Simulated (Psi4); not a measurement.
# wB97X/def2-SVP run of C2H3AlF2 (SMILES C=[CH][Al]([F])[F]), part 2 of 2

Psi4 1.11. The steps go on from the part before.

## 3. The distorted shape: energy and gradient at wB97X/def2-SVP

job.json reads:

```json
{
 "schema_name": "qcschema_input",
 "schema_version": 1,
 "molecule": {
  "schema_name": "qcschema_molecule",
  "schema_version": 2,
  "symbols": ["C", "C", "Al", "F", "F", "H", "H", "H"],
  "geometry": [0.33506545, -0.88322964, 2.62010149, -0.9376651, -1.96169634, 0.7281077, -1.03668674, -0.41060914, -2.54206336, -2.56717593, -1.64516722, -4.94182657, 0.45657484, 2.26977839, -3.01903024, 1.85438825, 1.77388591, 2.26464779, 0.42822895, -1.71489811, 4.49811131, -1.90369309, -3.73577123, 1.11644641],
  "molecular_charge": 0,
  "molecular_multiplicity": 1,
  "fix_symmetry": "c1"
 },
 "driver": "gradient",
 "model": {
  "method": "wb97x",
  "basis": "def2-SVP"
 },
 "keywords": {
  "reference": "rks",
  "puream": true,
  "e_convergence": 1e-09,
  "d_convergence": 1e-08,
  "scf_type": "pk",
  "dft_radial_points": 99,
  "dft_spherical_points": 590
 }
}
```

Run with:

```console
psi4 --qcschema job.json -n 1 --memory 2200MB
```

stdout:

```text
Psi4 1.11 release

gradient() will perform analytic gradient computation.

   => Loading Basis Set <=

    Name: DEF2-SVP
    Role: ORBITAL
    Keyword: BASIS

         ---------------------------------------------------------
                                   SCF
                              RKS Reference
                        1 Threads,   2098 MiB Core
         ---------------------------------------------------------

  ==> Geometry <==

    Molecular point group: c1
    Full point group: C1

    Geometry (in Bohr), charge = 0, multiplicity = 1:

       Center              X                  Y                   Z               Mass
    ------------   -----------------  -----------------  -----------------  -----------------
         C            1.149383691508    -0.480445024846     4.486509969234    12.000000000000
         C           -0.123346858492    -1.558911724846     2.594516179234    12.000000000000
         AL          -0.222368498492    -0.007824524846    -0.675654880766    26.981538530000
         F           -1.752857688492    -1.242382604846    -3.075418090766    18.998403162730
         F            1.270893081508     2.672563005154    -1.152621760766    18.998403162730
         H            2.668706491508     2.176670525154     4.131056269234     1.007825032230
         H            1.242547191508    -1.312113494846     6.364519789234     1.007825032230
         H           -1.089374848492    -3.332986614846     2.982854889234     1.007825032230

  Running in c1 symmetry.

  Rotational constants: A =      0.21184  B =      0.09213  C =      0.06421 [cm^-1]
  Rotational constants: A =   6350.93480  B =   2762.02496  C =   1924.88953 [MHz]
  Nuclear repulsion =  200.738402436213477

  Charge       = 0
  Multiplicity = 1
  Electrons    = 46
  Nalpha       = 23
  Nbeta        = 23

  ==> Algorithm <==

  SCF Algorithm Type is PK.
  DIIS enabled.
  MOM disabled.
  Fractional occupation disabled.
  Guess Type is SAD.
  Energy threshold   = 1.00e-09
  Density threshold  = 1.00e-08
  Integral threshold = 1.00e-12

  ==> Primary Basis <==

  Basis Set: DEF2-SVP
    Blend: DEF2-SVP
    Number of shells: 41
    Number of basis functions: 89
    Number of Cartesian functions: 94
    Spherical Harmonics?: true
    Max angular momentum: 2

  ==> DFT Potential <==

   => LibXC <=

    Version 7.1.2

   => Composite Functional: WB97X <=

    wB97X Hyb-GGA Exchange-Correlation Functional

    Deriv               =              1
    GGA                 =           TRUE
    Meta                =          FALSE

    Exchange Hybrid     =           TRUE
    MP2 Hybrid          =          FALSE

   => Exchange-Correlation Functionals <=

    1.0000   wB97X range-separated functional

   => Exact (HF) Exchange <=

    0.8423            HF,LR [omega = 0.3000]
    0.1577               HF

   => LibXC Density Thresholds  <==

    XC_HYB_GGA_XC_WB97X:  1.00E-14

   => Molecular Quadrature <=

    Radial Scheme          =       TREUTLER
    Pruning Scheme         =           NONE
    Nuclear Scheme         =       TREUTLER

    Blocking Scheme        =         OCTREE
    BS radius alpha        =              1
    Pruning alpha          =              1
    Radial Points          =             99
    Spherical Points       =            590
    Total Points           =         446211
    Total Blocks           =           3218
    Max Points             =            256
    Max Functions          =             87
    Weights Tolerance      =       1.00E-15

  ==> Integral Setup <==

  Using in-core PK algorithm.
   Calculation information:
      Number of atoms:                   8
      Number of AO shells:              41
      Number of primitives:             81
      Number of atomic orbitals:        94
      Number of basis functions:        89

      Integral cutoff                 1.00e-12
      Number of threads:                 1

  Performing in-core PK
  Using 24066045 doubles for integral storage.
  We computed 307185 shell quartets total.
  Whereas there are 371091 unique shell quartets.

  Computing range-separated integrals for PK
  We computed 307185 wK shell quartets total.
  Whereas there are 371091 wK unique shell quartets.

  ==> DiskJK: Disk-Based J/K Matrices <==

    J tasked:                  Yes
    K tasked:                  Yes
    wK tasked:                 Yes
    Omega:               3.000E-01
    Memory [MiB]:              753
    Schwarz Cutoff:          1E-12

  Cached 100.0% of DFT collocation blocks in 0.801 [GiB].

  Minimum eigenvalue in the overlap matrix is 3.5358215750E-03.
  Reciprocal condition number of the overlap matrix is 7.0353874631E-04.
    Using symmetric orthogonalization.

  ==> Pre-Iterations <==

  SCF Guess: Superposition of Atomic Densities via on-the-fly atomic UHF (no occupation information).

   -------------------------
    Irrep   Nso     Nmo
   -------------------------
     A         89      89
   -------------------------
    Total      89      89
   -------------------------

  ==> Iterations <==

                        Total Energy        Delta E     RMS |[F,P]|

   @RKS iter SAD:  -518.41955814052460   -5.18420e+02   0.00000e+00
   @RKS iter   1:  -519.58494070617689   -1.16538e+00   8.22398e-03 ADIIS/DIIS
   @RKS iter   2:  -519.63636881850130   -5.14281e-02   8.11044e-03 ADIIS/DIIS
   @RKS iter   3:  -519.81803813896613   -1.81669e-01   6.84228e-04 ADIIS/DIIS
   @RKS iter   4:  -519.81973226765376   -1.69413e-03   2.40814e-04 ADIIS/DIIS
   @RKS iter   5:  -519.81997715721059   -2.44890e-04   3.47652e-05 DIIS
   @RKS iter   6:  -519.81998334390846   -6.18670e-06   1.85013e-05 DIIS
   @RKS iter   7:  -519.81998532777061   -1.98386e-06   5.62621e-06 DIIS
   @RKS iter   8:  -519.81998555359542   -2.25825e-07   1.03502e-06 DIIS
   @RKS iter   9:  -519.81998556843371   -1.48383e-08   2.91838e-07 DIIS
   @RKS iter  10:  -519.81998556937720   -9.43487e-10   6.79532e-08 DIIS
   @RKS iter  11:  -519.81998556940493   -2.77396e-11   4.06808e-08 DIIS
   @RKS iter  12:  -519.81998556940880   -3.86535e-12   5.32497e-09 DIIS
  Energy and wave function converged.

  ==> Post-Iterations <==

   Electrons on quadrature grid:
      Ntotal   =   46.0000002093 ; deviation = 2.093e-07

    Orbital Energies [Eh]
    ---------------------

    Doubly Occupied:

       1A    -56.077849     2A    -24.709475     3A    -24.707068
       4A    -10.338882     5A    -10.280024     6A     -4.275503
       7A     -2.832288     8A     -2.827494     9A     -2.824428
      10A     -1.248770    11A     -1.239269    12A     -0.893113
      13A     -0.675484    14A     -0.589661    15A     -0.576842
      16A     -0.545019    17A     -0.532117    18A     -0.526294
      19A     -0.508351    20A     -0.499539    21A     -0.478638
      22A     -0.404394    23A     -0.401480

    Virtual:

      24A      0.035209    25A      0.055368    26A      0.086331
      27A      0.126344    28A      0.158256    29A      0.185206
      30A      0.220300    31A      0.257462    32A      0.290138
      33A      0.383905    34A      0.401642    35A      0.476750
      36A      0.506498    37A      0.512148    38A      0.554941
      39A      0.567708    40A      0.586642    41A      0.627495
      42A      0.648698    43A      0.678539    44A      0.704256
      45A      0.708956    46A      0.745470    47A      0.770448
      48A      0.818249    49A      0.913950    50A      0.965842
      51A      1.063059    52A      1.133516    53A      1.309402
      54A      1.342177    55A      1.353236    56A      1.361445
      57A      1.402751    58A      1.414233    59A      1.426767
      60A      1.467645    61A      1.509592    62A      1.609084
      63A      1.698442    64A      1.712550    65A      1.763819
      66A      1.818735    67A      1.852235    68A      1.912643
      69A      1.967275    70A      2.098550    71A      2.137631
      72A      2.154013    73A      2.282074    74A      2.298202
      75A      2.533555    76A      2.624161    77A      2.829855
      78A      2.907951    79A      3.194357    80A      3.194413
      81A      3.197388    82A      3.198269    83A      3.209738
      84A      3.241733    85A      3.264558    86A      3.295314
      87A      3.383442    88A      3.537364    89A      3.728678

    Final Occupation by Irrep:
              A
    DOCC [    23 ]
    NA   [    23 ]
    NB   [    23 ]

  @RKS Final Energy:  -519.81998556940880

   => Energetics <=

    Nuclear Repulsion Energy =            200.7384024362134767
    One-Electron Energy =               -1119.9360597103916461
    Two-Electron Energy =                 436.8143250275909963
    DFT Exchange-Correlation Energy =     -37.4366533228217051
    Empirical Dispersion Energy =           0.0000000000000000
    VV10 Nonlocal Energy =                  0.0000000000000000
    Total Energy =                       -519.8199855694088001

Computation Completed

Properties will be evaluated at   0.000000,   0.000000,   0.000000 [a0]

Properties computed using the SCF density matrix

 Multipole Moments:

 ------------------------------------------------------------------------------------
     Multipole            Electronic (a.u.)      Nuclear  (a.u.)        Total (a.u.)
 ------------------------------------------------------------------------------------

 L = 1.  Multiply by 2.5417464519 to convert [e a0] to [Debye]
 Dipole X            :         -1.7637876            1.7496279           -0.0141597
 Dipole Y            :          1.4989362           -1.9346653           -0.4357291
 Dipole Z            :         -8.3405794            9.1287157            0.7881363
 Magnitude           :                                                    0.9006771

 ------------------------------------------------------------------------------------

	total time  =         16 seconds =       0.27 minutes

         ------------------------------------------------------------
                                   SCF GRAD
         ------------------------------------------------------------

  ==> Geometry <==

    Molecular point group: c1
    Full point group: C1

    Geometry (in Bohr), charge = 0, multiplicity = 1:

       Center              X                  Y                   Z               Mass
    ------------   -----------------  -----------------  -----------------  -----------------
         C            1.149383691508    -0.480445024846     4.486509969234    12.000000000000
         C           -0.123346858492    -1.558911724846     2.594516179234    12.000000000000
         AL          -0.222368498492    -0.007824524846    -0.675654880766    26.981538530000
         F           -1.752857688492    -1.242382604846    -3.075418090766    18.998403162730
         F            1.270893081508     2.672563005154    -1.152621760766    18.998403162730
         H            2.668706491508     2.176670525154     4.131056269234     1.007825032230
         H            1.242547191508    -1.312113494846     6.364519789234     1.007825032230
         H           -1.089374848492    -3.332986614846     2.982854889234     1.007825032230

  Nuclear repulsion =  200.738402436213477

  ==> Basis Set <==

  Basis Set: DEF2-SVP
    Blend: DEF2-SVP
    Number of shells: 41
    Number of basis functions: 89
    Number of Cartesian functions: 94
    Spherical Harmonics?: true
    Max angular momentum: 2

  ==> DirectJKGrad: Integral-Direct SCF Gradients <==

    Gradient:                    1
    J tasked:                  Yes
    K tasked:                  Yes
    wK tasked:                 Yes
    Omega:               3.000E-01
    Integrals threads:           1
    Schwarz Cutoff:          1E-12

  ==> DFT Potential <==

   => LibXC <=

    Version 7.1.2

   => Composite Functional: WB97X <=

    wB97X Hyb-GGA Exchange-Correlation Functional

    Deriv               =              1
    GGA                 =           TRUE
    Meta                =          FALSE

    Exchange Hybrid     =           TRUE
    MP2 Hybrid          =          FALSE

   => Exchange-Correlation Functionals <=

    1.0000   wB97X range-separated functional

   => Exact (HF) Exchange <=

    0.8423            HF,LR [omega = 0.3000]
    0.1577               HF

   => LibXC Density Thresholds  <==

    XC_HYB_GGA_XC_WB97X:  1.00E-14

   => Molecular Quadrature <=

    Radial Scheme          =       TREUTLER
    Pruning Scheme         =           NONE
    Nuclear Scheme         =       TREUTLER

    Blocking Scheme        =         OCTREE
    BS radius alpha        =              1
    Pruning alpha          =              1
    Radial Points          =             99
    Spherical Points       =            590
    Total Points           =         446211
    Total Blocks           =           3218
    Max Points             =            256
    Max Functions          =             87
    Weights Tolerance      =       1.00E-15

  -Total Gradient:
     Atom            X                  Y                   Z
    ------   -----------------  -----------------  -----------------
       1       -0.037996294585    -0.071474013054     0.018420422122
       2       -0.006612577644    -0.013382945635     0.005047519310
       3       -0.001336657273     0.002217554799    -0.008401923895
       4        0.004470938134     0.003560627143     0.007098690477
       5       -0.003826330849    -0.007400051857     0.002245445100
       6        0.048675500495     0.085371669104    -0.011840560892
       7       -0.005698387466    -0.005026991885    -0.008077560895
       8        0.002358278167     0.006081596884    -0.004284143690

	total time  =          8 seconds =       0.13 minutes

    Psi4 run time: 0:00:23.65
```

The result, in JSON:

```text
{
 "driver": "gradient",
 "model": {
  "method": "wb97x",
  "basis": "def2-SVP"
 },
 "success": true,
 "return_result": [-0.03799629458541537, -0.07147401305359644, 0.018420422121904118, -0.006612577644100226, -0.01338294563463955, 0.005047519310132531, -0.001336657272956497, 0.0022175547989339295, -0.00840192389517612, 0.004470938134083988, 0.003560627142754416, 0.007098690477084127, -0.003826330849454565, -0.007400051856785689, 0.002245445100464264, 0.0486755004948813, 0.08537166910370315, -0.011840560892125901, -0.00569838746649333, -0.005026991885462448, -0.008077560894686475, 0.0023582781672909364, 0.006081596884405321, -0.004284143689671102],
 "properties": {
  "calcinfo_nbasis": 89,
  "calcinfo_nmo": 89,
  "calcinfo_nalpha": 23,
  "calcinfo_nbeta": 23,
  "calcinfo_natom": 8,
  "nuclear_repulsion_energy": 200.73840243621348,
  "return_energy": -519.8199855694088,
  "return_gradient": [-0.03799629458541537, -0.07147401305359644, 0.018420422121904118, -0.006612577644100226, -0.01338294563463955, 0.005047519310132531, -0.001336657272956497, 0.0022175547989339295, -0.00840192389517612, 0.004470938134083988, 0.003560627142754416, 0.007098690477084127, -0.003826330849454565, -0.007400051856785689, 0.002245445100464264, 0.0486755004948813, 0.08537166910370315, -0.011840560892125901, -0.00569838746649333, -0.005026991885462448, -0.008077560894686475, 0.0023582781672909364, 0.006081596884405321, -0.004284143689671102],
  "scf_one_electron_energy": -1119.9360597103916,
  "scf_two_electron_energy": 436.814325027591,
  "scf_xc_energy": -37.436653322821705,
  "scf_dipole_moment": [-0.014159738653616305, -0.4357290953817987, 0.7881363499791085],
  "scf_total_energy": -519.8199855694088,
  "scf_total_gradient": [-0.03799629458541537, -0.07147401305359644, 0.018420422121904118, -0.006612577644100226, -0.01338294563463955, 0.005047519310132531, -0.001336657272956497, 0.0022175547989339295, -0.00840192389517612, 0.004470938134083988, 0.003560627142754416, 0.007098690477084127, -0.003826330849454565, -0.007400051856785689, 0.002245445100464264, 0.0486755004948813, 0.08537166910370315, -0.011840560892125901, -0.00569838746649333, -0.005026991885462448, -0.008077560894686475, 0.0023582781672909364, 0.006081596884405321, -0.004284143689671102],
  "scf_iterations": 12
 }
}
```

Run time: 25 s. Hardware: 1 thread of Intel Xeon Platinum 8488C (Sapphire Rapids), shared host; peak memory 1.2 GiB.

## 4. What came out

This closing draws on all 2 parts.

At wB97X/def2-SVP:

| quantity | value |
| --- | --- |
| first shape: total energy | -519.89772 Eh |
| first shape: dipole moment | 2.25 D |
| first shape: HOMO energy | -10.88 eV |
| first shape: LUMO energy | 0.99 eV |
| first shape: HOMO–LUMO gap | 11.87 eV |
| distorted shape: total energy | -519.81999 Eh |
| distorted shape: dipole moment | 2.29 D |
| distorted shape: HOMO energy | -10.92 eV |
| distorted shape: LUMO energy | 0.96 eV |
| distorted shape: HOMO–LUMO gap | 11.88 eV |
| distorted shape: largest force on an atom | 5.090 eV/Å |
| energy change with the C1–H6 bond stretched from 1.087 to 1.631 Å | 2.115 eV |

What this shows: With the C1–H6 bond stretched from 1.087 to 1.631 Å the energy rises by 2.12 eV (49 kcal/mol). The first shape isn't relaxed at this level, so the change isn't measured from a minimum.
